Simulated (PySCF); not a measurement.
# Sr₃Te⁺: one geometry, several methods

Aim: at the PBE0 minimum of quartet Sr₃Te⁺, found before, compare methods on energies and levels.

Program: PySCF 2.14.0. Level of theory: several methods, basis Te def2-SVP with ECP28, Sr def2-SVP with ECP28, scalar-relativistic core potentials, no spin–orbit coupling, density fitting. These are calculated values, not measurements.

## 1. Starting geometry

4 atoms, charge 1, spin multiplicity 4.

Bond lengths: Te1–Sr2 3.153 Å, Te1–Sr3 3.153 Å, Te1–Sr4 3.153 Å. Angles: Sr2–Te1–Sr3 120.0°, Sr2–Te1–Sr4 120.0°, Sr3–Te1–Sr4 120.0°.

```xyz
4
charge 1 multiplicity 4
Te    0.0000    0.0000    0.0000
Sr    3.1534    0.0000    0.0000
Sr   -1.5767    2.7309    0.0000
Sr   -1.5767   -2.7309    0.0000
```

## 2. PBE0

One driver script runs all steps and calls PySCF; scf.py shows the equivalent input of each level. Each SCF starts from the density of the minimum. The driver also runs the species with one electron less or more at the same geometry (cation multiplicity 3); their logs are not shown.

The input, scf.py:

```python
from pyscf import gto, scf, dft
mol = gto.M(atom='''
Te    -0.000000     0.000000    -0.000000
Sr     3.153410     0.000021    -0.000000
Sr    -1.576724     2.730923     0.000000
Sr    -1.576687    -2.730944     0.000000''',
    basis={'Te': 'def2-SVP', 'Sr': 'def2-SVP'},
    ecp={'Te': 'def2-SVP', 'Sr': 'def2-SVP'},
    charge=1, spin=3)
mf = dft.UKS(mol, xc='PBE0')
mf.grids.atom_grid = (75, 302)
aux = {'Te': 'def2-universal-JKFIT', 'Sr': 'def2-universal-JKFIT'}
mf = mf.density_fit(auxbasis=aux)
mf.kernel()
```

The program printed:

```text
init E= -360.016846945036
[... the frontier-level lines of each cycle are left out ...]
cycle= 1 E= -360.016846945013  delta_E= 2.25e-11  |g|= 1.18e-05  |ddm|= 4.22e-05
Extra cycle  E= -360.01684694498  delta_E= 3.38e-11  |g|= 1.37e-05  |ddm|= 4.89e-05
converged SCF energy = -360.01684694498  <S^2> = 3.7508739  2S+1 = 4.0004369
```

This level, with the species of one electron less or more, needed 6.8 s of wall time on 2 threads, shared host.

```
energy                        : -360.016847 Eh
one electron less (charge +2) : -359.733711 Eh (triplet, ⟨S²⟩ 2.00)
Mulliken charge of Te1        : -0.82 e
```

## 3. HF

Changes to scf.py since step 2:

```diff
@@ -10,2 +10 @@
-mf = dft.UKS(mol, xc='PBE0')
-mf.grids.atom_grid = (75, 302)
+mf = scf.UHF(mol)
```

The program printed:

```text
init E= -358.011871186519
[... the frontier-level lines of each cycle are left out ...]
cycle= 1 E= -358.025254740669  delta_E= -0.0134  |g|= 0.0287  |ddm|= 0.542
cycle= 2 E= -358.027008717245  delta_E= -0.00175  |g|= 0.0115  |ddm|= 0.16
cycle= 3 E= -358.027548176631  delta_E= -0.000539  |g|= 0.0062  |ddm|= 0.0752
cycle= 4 E= -358.027754872891  delta_E= -0.000207  |g|= 0.00368  |ddm|= 0.0406
cycle= 5 E= -358.027902584474  delta_E= -0.000148  |g|= 0.00105  |ddm|= 0.0503
cycle= 6 E= -358.027913072873  delta_E= -1.05e-05  |g|= 0.00027  |ddm|= 0.0156
cycle= 7 E= -358.027913567794  delta_E= -4.95e-07  |g|= 7.88e-05  |ddm|= 0.00411
cycle= 8 E= -358.027913590936  delta_E= -2.31e-08  |g|= 3.07e-05  |ddm|= 0.000658
cycle= 9 E= -358.02791359499  delta_E= -4.05e-09  |g|= 1.1e-05  |ddm|= 0.000237
Extra cycle  E= -358.027913595434  delta_E= -4.44e-10  |g|= 7.19e-06  |ddm|= 4.1e-05
converged SCF energy = -358.027913595434  <S^2> = 3.7520808  2S+1 = 4.0010402
```

This level, with the species of one electron less or more, took 4.6 s.

```
energy                        : -358.027914 Eh
one electron less (charge +2) : -357.749639 Eh (triplet, ⟨S²⟩ 2.00)
Mulliken charge of Te1        : -1.15 e
```

## 4. MP2

Changes to scf.py since step 3:

```diff
@@ -13,0 +14,2 @@
+from pyscf.mp import dfump2
+dfump2.DFUMP2(mf, frozen=4).kernel()  # the driver gives MP2 a fitting basis of its own (RI)
```

The SCF cycles repeat those of step 3.

This level, with the species of one electron less or more, took 6 s.

| Quantity | Value |
| --- | --- |
| energy | -358.348232 Eh |
| one electron less (charge +2) | -358.063134 Eh (triplet, ⟨S²⟩ 2.00) |
| MP2 correlation in its own fitting basis (same spin, opposite spin) | -0.32032 Eh (-0.10454, -0.21578) |

## 5. All levels side by side

| level | vertical ionisation energy (eV) | wall time |
| --- | --- | --- |
| PBE0 | 7.70 | 6.8 s |
| HF | 7.57 | 4.6 s |
| MP2 | 7.76 | 6 s |

Times are for 2 threads, shared host; PBE0 starts from its own converged density, so its time is not comparable. A dash stands where a species or a free atom was not run at that level, or the quantity is not defined.

## 6. What came out

```
                         quantity                       value
vertical ionisation energy, range  7.57 (HF) to 7.76 (MP2) eV
```

In words: The vertical ionisation energy spreads over 0.19 eV, from HF to MP2; without a CCSD(T) value for it there is no yardstick here. Spin–orbit coupling, left out here, can matter for elements this heavy.
